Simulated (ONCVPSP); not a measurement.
# Pseudopotential generation for bromine: ONCV, LDA (Perdew-Zunger)

Task: generate the file, and judge it by its errors in other configurations, its logarithmic derivatives, its ghosts and its cutoff.

Method: ONCVPSP 4.0.1, LDA (Perdew-Zunger), scalar-relativistic.

### 1 Settings

The settings as typed:

```json
{"element": "bromine (Br, Z = 35)", "type": "optimised norm-conserving Vanderbilt (ONCV)", "frozen core": "[Ar]", "valence charge": "17", "reference configuration": "3d10 4s1.75 4p5.25", "partial waves": "4s: rc 1.40 bohr, ncon 4, nbas 7, qcut 4.3 1/bohr, 3 projectors, debl 3.9 Ha; 4p: rc 1.40 bohr, ncon 4, nbas 7, qcut 5.7 1/bohr, 2 projectors, debl 1.8 Ha; 3d: rc 0.70 bohr, ncon 4, nbas 8, qcut 22.9 1/bohr, 3 projectors, debl 0.6 Ha", "local potential": "polynomial inside 0.55 bohr (lpopt 3, dvloc0 2 Ha)", "core correction": "Teter function, fcfact 4.75, rcfact 1.6"}
```

### 2 The generation run

File Br.dat:

```
# ATOM AND REFERENCE CONFIGURATION
# atsym  z   nc   nv     iexc    psfile
  Br 35.00    5    3        3      upf
#
#   n    l    f
    1    0    2.00
    2    0    2.00
    2    1    6.00
    3    0    2.00
    3    1    6.00
    3    2   10.00
    4    0    1.75
    4    1    5.25
#
# PSEUDOPOTENTIAL AND OPTIMIZATION
# lmax
    2
#
#   l,   rc,      ep,       ncon, nbas, qcut
    0    1.40    0.00    4    7    4.30
    1    1.40    0.00    4    7    5.70
    2    0.70    0.00    4    8   22.90
#
# LOCAL POTENTIAL
# lloc, lpopt,  rc(5),   dvloc0
    4    3    0.55    2.00
#
# VANDERBILT-KLEINMAN-BYLANDER PROJECTORs
# l, nproj, debl
    0    3    3.90
    1    2    1.80
    2    3    0.60
#
# MODEL CORE CHARGE
# icmod, fcfact, rcfact
    3    4.75    1.60
#
# LOG DERIVATIVE ANALYSIS
# epsh1, epsh2, depsh
   -4.00    5.00    0.02
#
# OUTPUT GRID
# rlmax, drl
    6.00    0.01
#
# TEST CONFIGURATIONS
# ncnf
    4
# nvcnf
#   n    l    f
    3
    3    2   10.00
    4    0    2.00
    4    1    5.00
#
    3
    3    2   10.00
    4    0    2.00
    4    1    4.00
#
    3
    3    2   10.00
    4    0    2.00
    4    1    3.00
#
    3
    3    2   10.00
    4    0    1.00
    4    1    5.00
#
```

Started as:

```bash
$ oncvpsp.x < Br.dat > Br.out
```

What the program wrote to Br.out (without the consistency checks and plot data):

```text
ONCVPSP  (Optimized Norm-Conservinng Vanderbilt PSeudopotential)
scalar-relativistic version 4.0.1

#   n    l    f        energy (Ha)
    1    0    2.00    -4.8863179E+02
    2    0    2.00    -6.3611154E+01
    2    1    6.00    -5.6162292E+01
    3    0    2.00    -8.7313918E+00
    3    1    6.00    -6.3798415E+00
    3    2   10.00    -2.4764669E+00
    4    0    1.75    -7.5429380E-01
    4    1    5.25    -2.9979996E-01

Reference configufation results
  iterations    25
  all-electron total energy (Ha)   -2.60300029D+03

Begin loop to  construct optimized pseudo wave functions
and semi-local pseudopoentials for all angular momenta

   Wellstate for l =  0  n =  6
     eigenvalue =   3.1457
     asymptotic potential =   3.6457
     half-point radius =  2.9420

   Wellstate for l =  0  n =  7
     eigenvalue =   7.0457
     asymptotic potential =   7.5457
     half-point radius =  2.7404

Calculating optimized projector #   1

 for l=   0

    Fraction of norm inside rc  0.364033
    Optimizing pswf for qcut=   4.29 a_B^-1,  ecut=   9.19 Ha
    Residual kinetic energy error=  9.86D-03 Ha

    Energy error per electron        Cutoff
         Ha          eV             Ha
         0.01000     0.27211        9.21
         0.00100     0.02721       34.33
         0.00010     0.00272       54.65
         0.00001     0.00027       63.54

Calculating optimized projector #   2

 for l=   0

    Fraction of norm inside rc  0.084613
    Optimizing pswf for qcut=   4.29 a_B^-1,  ecut=   9.19 Ha
    Residual kinetic energy error=  4.22D-02 Ha

    Energy error per electron        Cutoff
         Ha          eV             Ha
         0.01000     0.27211       11.87
         0.00100     0.02721       44.53
         0.00010     0.00272       84.60
         0.00001     0.00027      101.53

Calculating optimized projector #   3

 for l=   0

    Fraction of norm inside rc  0.060877
    Optimizing pswf for qcut=   4.29 a_B^-1,  ecut=   9.19 Ha
    Residual kinetic energy error=  3.39D-01 Ha

    Energy error per electron        Cutoff
         Ha          eV             Ha
         0.01000     0.27211       35.46
         0.00100     0.02721      101.97
         0.00010     0.00272      119.39
         0.00001     0.00027      133.43

   Wellstate for l =  1  n =  5
     eigenvalue =   1.5002
     asymptotic potential =   2.0002
     half-point radius =  2.8061

Calculating optimized projector #   1

 for l=   1

    Fraction of norm inside rc  0.203853
    Optimizing pswf for qcut=   5.69 a_B^-1,  ecut=  16.17 Ha
    Residual kinetic energy error=  1.52D-04 Ha

    Energy error per electron        Cutoff
         Ha          eV             Ha
         0.01000     0.27211        4.20
         0.00100     0.02721       12.39
         0.00010     0.00272       22.57
         0.00001     0.00027       72.69

Calculating optimized projector #   2

 for l=   1

    Fraction of norm inside rc  0.161224
    Optimizing pswf for qcut=   5.69 a_B^-1,  ecut=  16.17 Ha
    Residual kinetic energy error=  8.55D-03 Ha

    Energy error per electron        Cutoff
         Ha          eV             Ha
         0.01000     0.27211       11.80
         0.00100     0.02721       85.02
         0.00010     0.00272      103.57
         0.00001     0.00027      133.52

WARNING wellstate: negative energy specified for n= 4 l=  2
WARNING scattering state with energy  0.25000000
WARNING will be used for the first projector

   Wellstate for l =  2  n =  4
     eigenvalue =   0.2500
     asymptotic potential =   0.7500
     half-point radius =  5.9355

   Wellstate for l =  2  n =  5
     eigenvalue =   0.8500
     asymptotic potential =   1.3500
     half-point radius =  5.3193

Calculating optimized projector #   1

 for l=   2

    Fraction of norm inside rc  0.715140
    Optimizing pswf for qcut=  22.89 a_B^-1,  ecut= 261.88 Ha
    Residual kinetic energy error=  3.01D-06 Ha

    Energy error per electron        Cutoff
         Ha          eV             Ha
         0.01000     0.27211      178.25
         0.00100     0.02721      208.21
         0.00010     0.00272      231.30
         0.00001     0.00027      250.55

Calculating optimized projector #   2

 for l=   2

    Fraction of norm inside rc  0.013406
    Optimizing pswf for qcut=  22.89 a_B^-1,  ecut= 261.88 Ha
    Residual kinetic energy error=  1.84D-07 Ha

    Energy error per electron        Cutoff
         Ha          eV             Ha
         0.01000     0.27211      119.54
         0.00100     0.02721      163.93
         0.00010     0.00272      199.56
         0.00001     0.00027      227.04

Calculating optimized projector #   3

 for l=   2

    Fraction of norm inside rc  0.017575
    Optimizing pswf for qcut=  22.89 a_B^-1,  ecut= 261.88 Ha
    Residual kinetic energy error=  3.16D-07 Ha

    Energy error per electron        Cutoff
         Ha          eV             Ha
         0.01000     0.27211      128.76
         0.00100     0.02721      172.18
         0.00010     0.00272      205.40
         0.00001     0.00027      231.65

Construct Vanderbilt / Kleinmman-Bylander projectors

B matrix Hermiticity error, ll=   0
   1   2   -3.5333E-04
   1   3    6.2917E-04
   2   3    2.4737E-04

  Orthonormal projector coefficients  9.5457E+01  1.5949E+01  1.9568E+00

B matrix Hermiticity error, ll=   1
   1   2    1.3917E-04

  Orthonormal projector coefficients  2.0114E+01  4.3084E+00

B matrix Hermiticity error, ll=   2
   1   2    2.9276E-04
   1   3   -4.1994E-04
   2   3    1.2243E-05

  Orthonormal projector coefficients -1.1815E+02 -2.9895E+01 -6.3856E+00

Model core correction analysis
  based on d2Exc/dn_idn_j

d2excae - all-electron derivatives

   -3.988460D-02   -6.485749D-03   -3.793382D-03
   -6.485192D-03   -2.750254D-02   -2.259290D-02
   -3.793014D-03   -2.259256D-02   -2.212102D-02

d2excps - pseudofunction derivatives with no core correction

   -6.676064D-02   -7.229717D-03   -3.913968D-03
   -7.229287D-03   -2.902215D-02   -2.354818D-02
   -3.913810D-03   -2.354869D-02   -2.269451D-02

rms 2nd derivative error    8.993349E-03

rmatch, rhocmatch    0.6273   32.9182

Teter function model core charge with specified parameters

d2excps - pseudofunction derivatives with core correction

   -4.207859D-02   -5.202233D-03   -2.895936D-03
   -5.202318D-03   -2.739832D-02   -2.267660D-02
   -2.896028D-03   -2.267676D-02   -2.222396D-02

rms 2nd derivative error    1.040957E-03

Pseudoatom total energy -153.787933

Diagnostic tests using Vanderbilt-Kleinman-Bylander pseudopotentials
  1 or more projectors used as specified by nproj input data

   l    rcore       rmatch      e in        delta e   norm test  slope test

   0   1.4067629   1.4494753  -0.7542938  -0.0000065   1.0000688   1.0001708
   0   1.4067629   1.4494753   3.1457062   0.0000044   1.0004326   1.0004326
   0   1.4067629   1.4494753   7.0457062   0.0002405   1.0004253   1.0004253

   1   1.4067629   1.4494753  -0.2998000   0.0000033   1.0000295   1.0000154
   1   1.4067629   1.4494753   1.5002000   0.0000346   0.9996687   0.9996687

   2   0.7028378   0.7241775  -2.4764669  -0.0001932   1.0003324   1.0003405
   2   0.7028378   0.7241775   0.2500000  -0.0001589   1.0006226   1.0006226
   2   0.7028378   0.7241775   0.8500000  -0.0001484   1.0006616   1.0006616

 Testing for bound ghosts
   n   l    E NL Schr. Eq   E Basis Diag.   E Cutoff

   1   0       -0.754300       -0.748282    131.69

   2   1       -0.299797       -0.269938    111.20

   3   2       -2.476660       -2.469132    897.21

 Testing for highly-localized positive-energy ghosts
       l    <radius>/rc     E Basis Diag.   E Cutoff

       0        0.270645        1.911675    131.69  WARNING - GHOST(+)

       0        0.602304       59.126266    131.69  WARNING - GHOST(+)

       0        0.746833      148.323490    131.69  WARNING - GHOST(+)

       1        0.304036        1.293663    111.20  WARNING - GHOST(+)

Test configuration 0

   n   l     f        eae           eps        diff
   1   0  2.0000 -488.63178884
   2   0  2.0000  -63.61115433
   2   1  6.0000  -56.16229199
   3   0  2.0000   -8.73139177
   3   1  6.0000   -6.37984154
   3   2 10.0000   -2.47646686   -2.47666004   -1.93D-04
   4   0  1.7500   -0.75429380   -0.75430034   -6.55D-06
   4   1  5.2500   -0.29979996   -0.29979664    3.31D-06

    Total energies and differences
      AE_ref= -2.60300029D+03  AE_tst= -2.60300029D+03  dif=  0.00D+00
      PS_ref= -1.53787933D+02  PS_tst= -1.53787933D+02  dif= -1.14D-13
      PSP excitation error=  1.14D-13

Test configuration 1

   n   l     f        eae           eps        diff
   1   0  2.0000 -488.61710195
   2   0  2.0000  -63.59668573
   2   1  6.0000  -56.14792646
   3   0  2.0000   -8.71683836
   3   1  6.0000   -6.36537054
   3   2 10.0000   -2.46224040   -2.46225770   -1.73D-05
   4   0  2.0000   -0.74680329   -0.74678172    2.16D-05
   4   1  5.0000   -0.29425514   -0.29425739   -2.25D-06

    Total energies and differences
      AE_ref= -2.60300029D+03  AE_tst= -2.60311367D+03  dif= -1.13D-01
      PS_ref= -1.53787933D+02  PS_tst= -1.53901312D+02  dif= -1.13D-01
      PSP excitation error=  5.76D-06

Test configuration 2

   n   l     f        eae           eps        diff
   1   0  2.0000 -489.03526563
   2   0  2.0000  -64.01132544
   2   1  6.0000  -56.56306219
   3   0  2.0000   -9.12920121
   3   1  6.0000   -6.77762297
   3   2 10.0000   -2.87382600   -2.87117748    2.65D-03
   4   0  2.0000   -1.12423298   -1.12413299    1.00D-04
   4   1  4.0000   -0.64809506   -0.64803680    5.83D-05

    Total energies and differences
      AE_ref= -2.60300029D+03  AE_tst= -2.60264664D+03  dif=  3.54D-01
      PS_ref= -1.53787933D+02  PS_tst= -1.53434227D+02  dif=  3.54D-01
      PSP excitation error= -5.74D-05

Test configuration 3

   n   l     f        eae           eps        diff
   1   0  2.0000 -489.52115582
   2   0  2.0000  -64.49050973
   2   1  6.0000  -57.04316123
   3   0  2.0000   -9.60383916
   3   1  6.0000   -7.25202792
   3   2 10.0000   -3.34700166   -3.33976074    7.24D-03
   4   0  2.0000   -1.54598018   -1.54573036    2.50D-04
   4   1  3.0000   -1.04484263   -1.04463497    2.08D-04

    Total energies and differences
      AE_ref= -2.60300029D+03  AE_tst= -2.60180349D+03  dif=  1.20D+00
      PS_ref= -1.53787933D+02  PS_tst= -1.52591046D+02  dif=  1.20D+00
      PSP excitation error= -7.94D-05

Test configuration 4

   n   l     f        eae           eps        diff
   1   0  2.0000 -489.09353760
   2   0  2.0000  -64.06886234
   2   1  6.0000  -56.62013236
   3   0  2.0000   -9.18718068
   3   1  6.0000   -6.83525554
   3   2 10.0000   -2.93046395   -2.92871730    1.75D-03
   4   0  1.0000   -1.15448267   -1.15452741   -4.47D-05
   4   1  5.0000   -0.67199470   -0.67193018    6.45D-05

    Total energies and differences
      AE_ref= -2.60300029D+03  AE_tst= -2.60216733D+03  dif=  8.33D-01
      PS_ref= -1.53787933D+02  PS_tst= -1.52954856D+02  dif=  8.33D-01
      PSP excitation error= -1.11D-04
```

It took 4.6 s on 1 thread, shared host.

The projector energies used in the d channel were -2.476, 0.250, 0.850 Ha; the program set a typed value aside.

Partial waves on a coarse radial grid (AE all-electron, PS pseudo):

```
r (bohr)    4p AE   4p PS
   0.070   0.1878  0.0025
   0.140   0.1620  0.0100
   0.210  -0.0269  0.0222
   0.280  -0.2096  0.0392
   0.350  -0.3170  0.0611
   0.420  -0.3426  0.0882
   0.490  -0.3041  0.1209
   0.560  -0.2238  0.1593
   0.630  -0.1196  0.2030
   0.700  -0.0056  0.2510
   0.770   0.1091  0.3022
   0.840   0.2184  0.3553
   0.910   0.3187  0.4092
   0.980   0.4081  0.4628
   1.050   0.4859  0.5152
   1.120   0.5520  0.5653
   1.190   0.6069  0.6115
   1.260   0.6513  0.6523
   1.330   0.6861  0.6861
   1.400   0.7122  0.7122
   1.470   0.7307  0.7307
   1.540   0.7424  0.7424
   1.610   0.7482  0.7482
   1.680   0.7490  0.7490
   1.750   0.7454  0.7454
   1.820   0.7382  0.7382
```

Densities times 4π (e/bohr³); a dash where the program caps the true core:

```
r (bohr)  pseudo valence  true core  model core
   0.070           2.855          –         154
   0.210           94.12      675.5       136.1
   0.350           140.1      120.6         106
   0.490           72.59      72.33       72.25
   0.630           32.43      32.36       42.66
   0.770           15.39      12.09       21.44
   0.910           7.959      4.164       8.906
   1.050           4.819       1.38       2.913
   1.190           3.433     0.4491      0.6774
   1.330           2.689     0.1455     0.08698
   1.470           2.158    0.04702    0.001307
   1.610           1.724    0.01521    0.002651
   1.750           1.362   0.004929    0.002509
```

### 3 Transferability, from the output's test configurations

The tests as a table, with energies relative to 3d10 4s1.75 4p5.25.

```tsv
valence configuration	charge	ΔE all-electron (eV)	error AE − PS (meV)
3d10 4s2 4p5	0	-3.085	+0.2
3d10 4s2 4p4	+1	9.623	-1.6
3d10 4s2 4p3	+2	32.567	-2.2
3d10 4s1 4p5	+1	22.666	-3.0
```

### 4 Does it scatter like the atom?

Taken from the files of the generation run. The phase is arctan(r·R′/R) of the radial function R, unwrapped, with energies in Ha. A pole is an energy at which the radial function vanishes at the test radius. The pseudo phase is shifted by a multiple of π to meet the all-electron one at the reference energy. Levels narrower than the energy grid can be missing from the poles. The last column is the largest difference on the grid between −0.5 and +0.5 Ha.

| channel | radius (bohr) | reference (Ha) | poles AE | poles PS | window around the reference with phases within 0.05 rad (Ha) | largest difference near zero (rad) |
| --- | --- | --- | --- | --- | --- | --- |
| s | 1.42 | -0.75 | 3.28 | 3.28 | the whole range | 0.000 |
| p | 1.42 | -0.30 | 4.40 | 4.51 | the whole range | 0.000 |
| d | 0.71 | -2.48 | 1.88 | 1.88 | the whole range | 0.000 |

Phases (rad) along the scan:

```
E (Ha)    p AE    p PS    d AE    d PS
 -3.98   1.201   1.185  -0.706  -0.706
 -3.50   1.154   1.141  -0.866  -0.866
 -3.02   1.093   1.082  -0.997  -0.997
 -2.54   1.009   1.000  -1.105  -1.105
 -2.06   0.886   0.878  -1.194  -1.194
 -1.58   0.692   0.687  -1.267  -1.267
 -1.10   0.377   0.374  -1.329  -1.329
 -0.62  -0.087  -0.088  -1.381  -1.381
 -0.14  -0.567  -0.568  -1.427  -1.427
  0.34  -0.906  -0.907  -1.467  -1.467
  0.82  -1.115  -1.115  -1.503  -1.503
  1.30  -1.247  -1.246  -1.535  -1.535
  1.78  -1.337  -1.337  -1.565  -1.565
  2.26  -1.402  -1.402  -1.593  -1.593
  2.74  -1.453  -1.451  -1.619  -1.619
  3.22  -1.493  -1.490  -1.644  -1.644
  3.70  -1.527  -1.524  -1.669  -1.669
  4.18  -1.558  -1.553  -1.692  -1.692
  4.66  -1.585  -1.579  -1.716  -1.716
```

### 5 Plane-wave cutoff and ghosts

Read off the output, the cutoffs (Ha) at which the residual kinetic energy of the hardest occupied pseudo-wave falls to 1 and 0.1 mHa per electron: 208 Ha and 231 Ha.

The program's own ghost test: no bound ghost flagged; GHOST(+) flagged for s at 52.0 eV, s at 1608.9 eV, s at 4036.1 eV, p at 35.2 eV.

Cutoff (Ha) at which the first wave of each channel reaches a given error (Ha per electron):

```
  error     s     p      d
1.0e-02   9.2   4.2  178.2
3.2e-03  16.8   9.9  194.5
1.0e-03  34.3  12.4  208.2
3.2e-04  48.0  14.5  221.5
1.0e-04  54.7  22.6  231.3
3.2e-05  59.5  61.8  241.4
1.0e-05  63.5  72.7  250.6
```

### 6 Results

| quantity | value |
| --- | --- |
| cutoffs for 1 and 0.1 mHa per electron, occupied waves | 208 Ha and 231 Ha |
| bound ghosts | none found |
| GHOST(+) flags | s at 52 eV, s at 1609 eV, p at 35 eV (1 near or above the test basis's cutoff) |
| largest test error (AE − PS) | -3.0 meV, for 3d10 4s1 4p5 |
| largest phase difference near zero energy, channels read | 0.000 rad |
| rms error of d²Exc/dn², without and with the model core | 8.99 and 1.04 mHa |
| projector energies reset by the program | d: -2.476, 0.250, 0.850 Ha |

What this shows: By total energies transferability is very good: the largest error is 3.0 meV on 22.7 eV, for 3d10 4s1 4p5. The potential is very hard: the looser tolerance needs 208 Ha. At the looser tolerance the 3d wave is the slowest; 4s needs 34 Ha. It is free of bound ghosts as far as tested. Near zero energy the phases of the channels with partial waves agree within 0.001 rad. The program also flags highly localised states, GHOST(+) (s, p).
